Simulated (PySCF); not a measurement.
# C3H7ClGe: core binding energies at several levels of theory, part 3 of 3

PySCF 2.14.0. Atoms count from 0. The steps go on from the part before.

## 9. Core holes by ΔSCF: SCAN, X2C

The job: settings as JSON, then the geometry in Å.

```
{"job": {"kind": "xps", "basis": "def2-TZVP"}, "charge": 0, "multiplicity": 1}
C     -2.536635    -1.655251    -1.657756
C     -2.329565    -2.266973    -0.489587
C     -1.343432    -3.358284    -0.282130
Cl    -2.130277    -4.782345     0.510004
Ge     0.159276    -2.805181     0.883029
H     -2.006118    -1.964616    -2.563945
H     -3.237791    -0.821993    -1.747312
H     -2.878721    -1.944237     0.403254
H     -0.943113    -3.716221    -1.241801
H      0.924277    -1.654863     0.199804
H      1.088385    -4.009422     1.101257
H     -0.425906    -2.327018     2.221184
```

Level: delta-SCF UKS SCAN, def2-TZVP on the ionised atom, pcseg-1 elsewhere, spin-free X2C.

The log of the run:

```text
ground state, core basis on atom 0 (C), 139 functions
  cycle   1  E = -2673.87772338  |g| = 3.67e-01
  cycle   2  E = -2673.86147343  |g| = 4.35e-01
  cycle   3  E = -2673.91441379  |g| = 5.99e-02
  cycle   4  E = -2673.91504540  |g| = 4.12e-02
  cycle   5  E = -2673.91550805  |g| = 1.15e-02
  cycle   6  E = -2673.91554072  |g| = 3.20e-03
  cycle   7  E = -2673.91554336  |g| = 1.07e-03
  cycle   8  E = -2673.91554161  |g| = 3.00e-04
  E(ground) = -2674.05591589 Eh
hole in C 1s of atom 0
  cycle   1  E = -2662.66087592  |g| = 1.47e+00
  cycle   2  E = -2661.14873868  |g| = 1.92e+00
  cycle   3  E = -2662.97315913  |g| = 6.26e-01
  cycle   4  E = -2663.18351169  |g| = 2.97e-01
  cycle   5  E = -2663.21514893  |g| = 1.66e-01
  cycle   6  E = -2663.22831404  |g| = 4.33e-02
  cycle   7  E = -2663.22933443  |g| = 1.19e-02
  cycle   8  E = -2663.22941570  |g| = 5.49e-03
  cycle   9  E = -2663.22944572  |g| = 2.43e-03
  cycle  10  E = -2663.22945835  |g| = 1.27e-03
  cycle  11  E = -2663.22945986  |g| = 5.73e-04
  cycle  12  E = -2663.22946274  |g| = 1.94e-04
  E(ion) = -2663.36793904 Eh   <S^2> = 0.7829   hole on atom = 1.000   binding energy = 290.835 eV
ground state, core basis on atom 1 (C), 139 functions
  cycle   1  E = -2673.91595527  |g| = 3.26e-02
  cycle   2  E = -2673.91497265  |g| = 6.81e-02
  cycle   3  E = -2673.91623647  |g| = 6.16e-03
  cycle   4  E = -2673.91624613  |g| = 3.39e-03
  cycle   5  E = -2673.91624892  |g| = 7.85e-04
  cycle   6  E = -2673.91624959  |g| = 1.77e-04
  E(ground) = -2674.05690180 Eh
hole in C 1s of atom 1
  cycle   1  E = -2662.64695690  |g| = 1.48e+00
  cycle   2  E = -2660.57589976  |g| = 2.15e+00
  cycle   3  E = -2662.88055621  |g| = 6.78e-01
  cycle   4  E = -2663.11119448  |g| = 4.34e-01
  cycle   5  E = -2663.19410656  |g| = 1.70e-01
  cycle   6  E = -2663.20765633  |g| = 6.22e-02
  cycle   7  E = -2663.20986307  |g| = 1.79e-02
  cycle   8  E = -2663.21013106  |g| = 7.94e-03
  cycle   9  E = -2663.21028495  |g| = 5.41e-03
  cycle  10  E = -2663.21037951  |g| = 4.49e-03
  cycle  11  E = -2663.21045050  |g| = 3.06e-03
  cycle  12  E = -2663.21048063  |g| = 1.27e-03
  cycle  13  E = -2663.21048078  |g| = 5.65e-04
  cycle  14  E = -2663.21048311  |g| = 1.85e-04
  E(ion) = -2663.34864033 Eh   <S^2> = 0.8304   hole on atom = 1.000   binding energy = 291.387 eV
ground state, core basis on atom 2 (C), 139 functions
  cycle   1  E = -2673.91826894  |g| = 2.68e-02
  cycle   2  E = -2673.91777658  |g| = 4.98e-02
  cycle   3  E = -2673.91844835  |g| = 8.19e-03
  cycle   4  E = -2673.91846290  |g| = 2.46e-03
  cycle   5  E = -2673.91846573  |g| = 9.99e-04
  cycle   6  E = -2673.91846713  |g| = 2.09e-04
  E(ground) = -2674.05779221 Eh
hole in C 1s of atom 2
  cycle   1  E = -2662.60206037  |g| = 1.48e+00
  cycle   2  E = -2661.14099952  |g| = 2.13e+00
  cycle   3  E = -2662.99628229  |g| = 5.91e-01
  cycle   4  E = -2663.11459990  |g| = 3.31e-01
  cycle   5  E = -2663.16798569  |g| = 1.30e-01
  cycle   6  E = -2663.17684089  |g| = 2.81e-02
  cycle   7  E = -2663.17733848  |g| = 9.36e-03
  cycle   8  E = -2663.17740328  |g| = 5.21e-03
  cycle   9  E = -2663.17743527  |g| = 2.32e-03
  cycle  10  E = -2663.17744765  |g| = 1.67e-03
  cycle  11  E = -2663.17745886  |g| = 1.23e-03
  cycle  12  E = -2663.17746697  |g| = 9.58e-04
  cycle  13  E = -2663.17747385  |g| = 7.33e-04
  cycle  14  E = -2663.17748208  |g| = 4.06e-04
  E(ion) = -2663.31356542 Eh   <S^2> = 0.7838   hole on atom = 1.000   binding energy = 292.365 eV
ground state, core basis on atom 3 (Cl), 141 functions
  cycle   1  E = -2673.92375698  |g| = 4.06e-02
  cycle   2  E = -2673.92364699  |g| = 3.48e-02
  cycle   3  E = -2673.92386479  |g| = 1.70e-02
  cycle   4  E = -2673.92393489  |g| = 5.30e-03
  cycle   5  E = -2673.92394210  |g| = 1.14e-03
  cycle   6  E = -2673.92394164  |g| = 2.47e-04
  E(ground) = -2674.04963152 Eh
hole in Cl 1s of atom 3
  cycle   1  E = -2568.71851437  |g| = 3.72e+00
  cycle   2  E = -2568.38441326  |g| = 1.97e+00
  cycle   3  E = -2567.29481060  |g| = 1.90e+00
  cycle   4  E = -2569.79793728  |g| = 2.26e-01
  cycle   5  E = -2569.80212277  |g| = 1.99e-01
  cycle   6  E = -2569.82447416  |g| = 4.03e-02
  cycle   7  E = -2569.82514285  |g| = 1.99e-02
  cycle   8  E = -2569.82531980  |g| = 7.98e-03
  cycle   9  E = -2569.82535128  |g| = 3.09e-03
  cycle  10  E = -2569.82535485  |g| = 5.83e-04
  cycle  11  E = -2569.82535828  |g| = 4.12e-04
  E(ion) = -2569.96209644 Eh   <S^2> = 0.7527   hole on atom = 1.000   binding energy = 2832.366 eV
hole in Cl 2p of atom 3
  cycle   1  E = -2665.85241729  |g| = 1.62e+00
  cycle   2  E = -2665.14051449  |g| = 1.50e+00
  cycle   3  E = -2665.91510505  |g| = 8.01e-01
  cycle   4  E = -2666.29113273  |g| = 2.07e-01
  cycle   5  E = -2666.29238916  |g| = 2.03e-01
  cycle   6  E = -2666.31457076  |g| = 4.36e-02
  cycle   7  E = -2666.31560300  |g| = 8.07e-03
  cycle   8  E = -2666.31563103  |g| = 3.91e-03
  cycle   9  E = -2666.31563887  |g| = 1.38e-03
  cycle  10  E = -2666.31564033  |g| = 6.29e-04
  cycle  11  E = -2666.31564080  |g| = 3.38e-04
  E(ion) = -2666.45069045 Eh   <S^2> = 0.7522   hole on atom = 1.001   binding energy = 206.778 eV
  2p3/2 = 206.179 eV   2p1/2 = 207.802 eV
```

It took 38 s on 1 thread of Arm Neoverse V1, shared host; peak memory 0.46 GiB.

The holes in one table. −ε is the ground-state orbital energy:

| hole | stands for | environment | ΔSCF (eV; 2p as the shell's mean) | −ε (eV) | ⟨S²⟩ |
| --- | --- | --- | --- | --- | --- |
| C1s on C0 | C0 | terminal =CH2 carbon | 290.83 | 273.9 | 0.783 |
| C1s on C1 | C1 | alkene CH | 291.39 | 274.3 | 0.830 |
| C1s on C2 | C2 | allylic sp3 CH bonded to Cl and Ge | 292.37 | 275.5 | 0.784 |
| Cl1s on Cl3 | Cl3 | chlorine bonded to C | 2832.37 | 2764.3 | 0.753 |
| Cl2p on Cl3 | Cl3 | chlorine bonded to C | 206.72 | 193.5 | 0.752 |

With the spin-orbit splitting: Cl3 2p3/2 206.18, 2p1/2 207.80 eV. The table gives each 2p level as the mean over the whole 2p shell (two parts 2p3/2, one part 2p1/2), which differs a little from the single hole in the log.

## 10. Core-electron binding energies: SCAN, non-relativistic

The job, as its differences from that of step 9:

```diff
@@ -1,2 +1,2 @@
-{"job": {"kind": "xps", "basis": "def2-TZVP"}, "charge": 0, "multiplicity": 1}
+{"job": {"kind": "xps", "x2c": false}, "charge": 0, "multiplicity": 1}
 C     -2.536635    -1.655251    -1.657756
```

With the program's defaults for keys left out, this is: delta-SCF UKS SCAN, pcX-2 on the ionised atom, pcseg-1 elsewhere, non-relativistic.

The log of the run:

```text
ground state, core basis on atom 0 (C), 153 functions
  cycle   1  E = -2655.34722814  |g| = 3.94e-01
  cycle   2  E = -2655.32888313  |g| = 4.58e-01
  cycle   3  E = -2655.38653016  |g| = 7.07e-02
  cycle   4  E = -2655.38737552  |g| = 4.77e-02
  cycle   5  E = -2655.38798421  |g| = 1.28e-02
  cycle   6  E = -2655.38802940  |g| = 3.82e-03
  cycle   7  E = -2655.38803795  |g| = 1.22e-03
  cycle   8  E = -2655.38803319  |g| = 3.69e-04
  E(ground) = -2655.52639605 Eh
hole in C 1s of atom 0
  cycle   1  E = -2644.13531536  |g| = 1.50e+00
  cycle   2  E = -2642.57888319  |g| = 2.08e+00
  cycle   3  E = -2644.50193623  |g| = 5.82e-01
  cycle   4  E = -2644.66278569  |g| = 3.31e-01
  cycle   5  E = -2644.70948477  |g| = 1.51e-01
  cycle   6  E = -2644.71984212  |g| = 4.18e-02
  cycle   7  E = -2644.72076129  |g| = 1.34e-02
  cycle   8  E = -2644.72084987  |g| = 6.33e-03
  cycle   9  E = -2644.72088471  |g| = 2.30e-03
  cycle  10  E = -2644.72089493  |g| = 1.16e-03
  cycle  11  E = -2644.72089451  |g| = 5.21e-04
  cycle  12  E = -2644.72089584  |g| = 1.80e-04
  E(ion) = -2644.85767611 Eh   <S^2> = 0.7858   hole on atom = 1.000   binding energy = 290.311 eV
ground state, core basis on atom 1 (C), 153 functions
  cycle   1  E = -2655.38825429  |g| = 4.69e-02
  cycle   2  E = -2655.38748583  |g| = 6.08e-02
  cycle   3  E = -2655.38835016  |g| = 2.19e-02
  cycle   4  E = -2655.38846993  |g| = 7.79e-03
  cycle   5  E = -2655.38848551  |g| = 8.87e-04
  cycle   6  E = -2655.38848580  |g| = 2.14e-04
  E(ground) = -2655.52711576 Eh
hole in C 1s of atom 1
  cycle   1  E = -2644.12102321  |g| = 1.51e+00
  cycle   2  E = -2642.01761644  |g| = 2.30e+00
  cycle   3  E = -2644.41064234  |g| = 6.36e-01
  cycle   4  E = -2644.58250354  |g| = 4.64e-01
  cycle   5  E = -2644.68640907  |g| = 1.64e-01
  cycle   6  E = -2644.69811994  |g| = 6.44e-02
  cycle   7  E = -2644.70042883  |g| = 1.96e-02
  cycle   8  E = -2644.70073215  |g| = 8.69e-03
  cycle   9  E = -2644.70087664  |g| = 5.55e-03
  cycle  10  E = -2644.70097744  |g| = 4.32e-03
  cycle  11  E = -2644.70103940  |g| = 2.84e-03
  cycle  12  E = -2644.70106008  |g| = 1.20e-03
  cycle  13  E = -2644.70106322  |g| = 5.70e-04
  cycle  14  E = -2644.70106476  |g| = 1.84e-04
  E(ion) = -2644.83750343 Eh   <S^2> = 0.8344   hole on atom = 1.000   binding energy = 290.879 eV
ground state, core basis on atom 2 (C), 153 functions
  cycle   1  E = -2655.39033634  |g| = 4.37e-02
  cycle   2  E = -2655.39006322  |g| = 3.87e-02
  cycle   3  E = -2655.39025237  |g| = 2.75e-02
  cycle   4  E = -2655.39045791  |g| = 6.77e-03
  cycle   5  E = -2655.39046800  |g| = 1.49e-03
  cycle   6  E = -2655.39046787  |g| = 2.27e-04
  E(ground) = -2655.52784455 Eh
hole in C 1s of atom 2
  cycle   1  E = -2644.07741737  |g| = 1.52e+00
  cycle   2  E = -2642.57128156  |g| = 2.29e+00
  cycle   3  E = -2644.53598018  |g| = 5.15e-01
  cycle   4  E = -2644.59957247  |g| = 3.50e-01
  cycle   5  E = -2644.66103123  |g| = 1.24e-01
  cycle   6  E = -2644.66870359  |g| = 2.58e-02
  cycle   7  E = -2644.66909767  |g| = 9.93e-03
  cycle   8  E = -2644.66917173  |g| = 5.37e-03
  cycle   9  E = -2644.66920073  |g| = 2.47e-03
  cycle  10  E = -2644.66921553  |g| = 1.66e-03
  cycle  11  E = -2644.66922751  |g| = 1.25e-03
  cycle  12  E = -2644.66923401  |g| = 9.20e-04
  cycle  13  E = -2644.66924356  |g| = 6.57e-04
  cycle  14  E = -2644.66924965  |g| = 3.55e-04
  E(ion) = -2644.80352433 Eh   <S^2> = 0.7856   hole on atom = 1.000   binding energy = 291.824 eV
ground state, core basis on atom 3 (Cl), 164 functions
  cycle   1  E = -2655.40955000  |g| = 3.30e-02
  cycle   2  E = -2655.40956031  |g| = 1.69e-02
  cycle   3  E = -2655.40959357  |g| = 1.16e-02
  cycle   4  E = -2655.40962439  |g| = 4.73e-03
  cycle   5  E = -2655.40963094  |g| = 1.40e-03
  cycle   6  E = -2655.40963009  |g| = 2.05e-04
  E(ground) = -2655.53266576 Eh
hole in Cl 1s of atom 3
  cycle   1  E = -2550.59553195  |g| = 5.42e+00
  cycle   2  E = -2550.38900146  |g| = 2.37e+00
  cycle   3  E = -2548.24246569  |g| = 2.10e+00
  cycle   4  E = -2551.72695447  |g| = 3.97e-01
  cycle   5  E = -2551.80442085  |g| = 2.25e-01
  cycle   6  E = -2551.83214163  |g| = 7.27e-02
  cycle   7  E = -2551.83460038  |g| = 2.63e-02
  cycle   8  E = -2551.83494338  |g| = 7.65e-03
  cycle   9  E = -2551.83495274  |g| = 6.05e-03
  cycle  10  E = -2551.83496944  |g| = 1.61e-03
  cycle  11  E = -2551.83497393  |g| = 5.76e-04
  cycle  12  E = -2551.83497531  |g| = 3.75e-04
  E(ion) = -2551.96742374 Eh   <S^2> = 0.7532   hole on atom = 1.000   binding energy = 2818.154 eV
hole in Cl 2p of atom 3
  cycle   1  E = -2647.35074643  |g| = 1.70e+00
  cycle   2  E = -2646.70938384  |g| = 1.57e+00
  cycle   3  E = -2647.45071272  |g| = 7.78e-01
  cycle   4  E = -2647.79730537  |g| = 2.12e-01
  cycle   5  E = -2647.79995123  |g| = 1.97e-01
  cycle   6  E = -2647.82063040  |g| = 4.22e-02
  cycle   7  E = -2647.82155544  |g| = 8.69e-03
  cycle   8  E = -2647.82159145  |g| = 4.55e-03
  cycle   9  E = -2647.82159908  |g| = 1.29e-03
  cycle  10  E = -2647.82160139  |g| = 6.09e-04
  cycle  11  E = -2647.82160272  |g| = 3.54e-04
  E(ion) = -2647.95445509 Eh   <S^2> = 0.7524   hole on atom = 1.001   binding energy = 206.214 eV
  2p3/2 = 205.608 eV   2p1/2 = 207.235 eV
```

It took 39 s on 1 thread of Arm Neoverse V1, shared host; peak memory 0.61 GiB.

The holes in one table. −ε is the ground-state orbital energy:

| hole | stands for | environment | ΔSCF (eV; 2p as the shell's mean) | −ε (eV) | ⟨S²⟩ |
| --- | --- | --- | --- | --- | --- |
| C1s on C0 | C0 | terminal =CH2 carbon | 290.31 | 273.9 | 0.786 |
| C1s on C1 | C1 | alkene CH | 290.88 | 274.3 | 0.834 |
| C1s on C2 | C2 | allylic sp3 CH bonded to Cl and Ge | 291.82 | 275.5 | 0.786 |
| Cl1s on Cl3 | Cl3 | chlorine bonded to C | 2818.15 | 2753.5 | 0.753 |
| Cl2p on Cl3 | Cl3 | chlorine bonded to C | 206.15 | 193.2 | 0.752 |

With the spin-orbit splitting: Cl3 2p3/2 205.61, 2p1/2 207.24 eV. The table gives each 2p level as the mean over the whole 2p shell (two parts 2p3/2, one part 2p1/2), which differs a little from the single hole in the log.

## 11. Summary of results

What follows sums up all 3 parts.

| quantity | value |
| --- | --- |
| point group | C1 |
| rotational constants (main isotopes) | 2.65, 1.75, 1.11 GHz |
| C1s binding energies, SCAN/pcX-2 | C2 291.93, C1 290.98, C0 290.41 eV |
| Cl1s binding energies, SCAN/pcX-2 | Cl3 2828.20 eV |
| Cl2p binding energies, SCAN/pcX-2 | Cl3 206.16 eV |
| C1s binding energies, B3LYP/pcX-2 | C2 291.88, C1 291.08, C0 290.54 eV |
| Cl1s binding energies, B3LYP/pcX-2 | Cl3 2825.83 eV |
| Cl2p binding energies, B3LYP/pcX-2 | Cl3 205.76 eV |
| C1s binding energies, PBE0/pcX-2 | C2 291.45, C1 290.55, C0 289.98 eV |
| Cl1s binding energies, PBE0/pcX-2 | Cl3 2825.23 eV |
| Cl2p binding energies, PBE0/pcX-2 | Cl3 205.59 eV |
| C1s binding energies, PBE/pcX-2 | C2 291.00, C1 290.14, C0 289.57 eV |
| Cl1s binding energies, PBE/pcX-2 | Cl3 2823.76 eV |
| Cl2p binding energies, PBE/pcX-2 | Cl3 205.13 eV |
| Cl1s binding energies, HF/pcX-2 | Cl3 2829.17 eV |
| Cl2p binding energies, HF/pcX-2 | Cl3 205.57 eV |
| C1s binding energies, SCAN/pcX-1 | C2 291.93, C1 290.99, C0 290.44 eV |
| Cl1s binding energies, SCAN/pcX-1 | Cl3 2828.20 eV |
| Cl2p binding energies, SCAN/pcX-1 | Cl3 206.25 eV |
| C1s binding energies, SCAN/def2-TZVP | C2 292.37, C1 291.39, C0 290.83 eV |
| Cl1s binding energies, SCAN/def2-TZVP | Cl3 2832.37 eV |
| Cl2p binding energies, SCAN/def2-TZVP | Cl3 206.72 eV |
| C1s binding energies, SCAN/pcX-2, non-relativistic | C2 291.82, C1 290.88, C0 290.31 eV |
| Cl1s binding energies, SCAN/pcX-2, non-relativistic | Cl3 2818.15 eV |
| Cl2p binding energies, SCAN/pcX-2, non-relativistic | Cl3 206.15 eV |

In words: Single values in the summary come from the first sound run of each kind (SCAN/pcX-2), which need not be the best level. The start of the PBE0/def2-SVP relaxation was shaken at random by about 0.01 Å, so part of the energy gained, and of the first lengths quoted, undoes that. The optimisation took 5 steps and gained 0.207 eV; among the close pairs (by a distance rule), Ge4–H10 changed most, from 1.488 to 1.537 Å. No frequency check was run at this level, so the end point may be a saddle. At SCAN/pcX-2: C2 (allylic sp3 CH bonded to Cl and Ge) binds its C1s electron 1.52 eV more tightly than C0 (terminal =CH2 carbon). At B3LYP/pcX-2: C2 (allylic sp3 CH bonded to Cl and Ge) binds its C1s electron 1.34 eV more tightly than C0 (terminal =CH2 carbon). At PBE0/pcX-2: The C1s levels kept as sound span 1.47 eV, from C0 (terminal =CH2 carbon) up to C2 (allylic sp3 CH bonded to Cl and Ge). At PBE/pcX-2: C2 (allylic sp3 CH bonded to Cl and Ge) binds its C1s electron 1.43 eV more tightly than C0 (terminal =CH2 carbon). At SCAN/pcX-1: C2 (allylic sp3 CH bonded to Cl and Ge) binds its C1s electron 1.49 eV more tightly than C0 (terminal =CH2 carbon). At SCAN/def2-TZVP: C2 (allylic sp3 CH bonded to Cl and Ge) binds its C1s electron 1.53 eV more tightly than C0 (terminal =CH2 carbon). At SCAN/pcX-2, non-relativistic: C2 (allylic sp3 CH bonded to Cl and Ge) binds its C1s electron 1.51 eV more tightly than C0 (terminal =CH2 carbon).
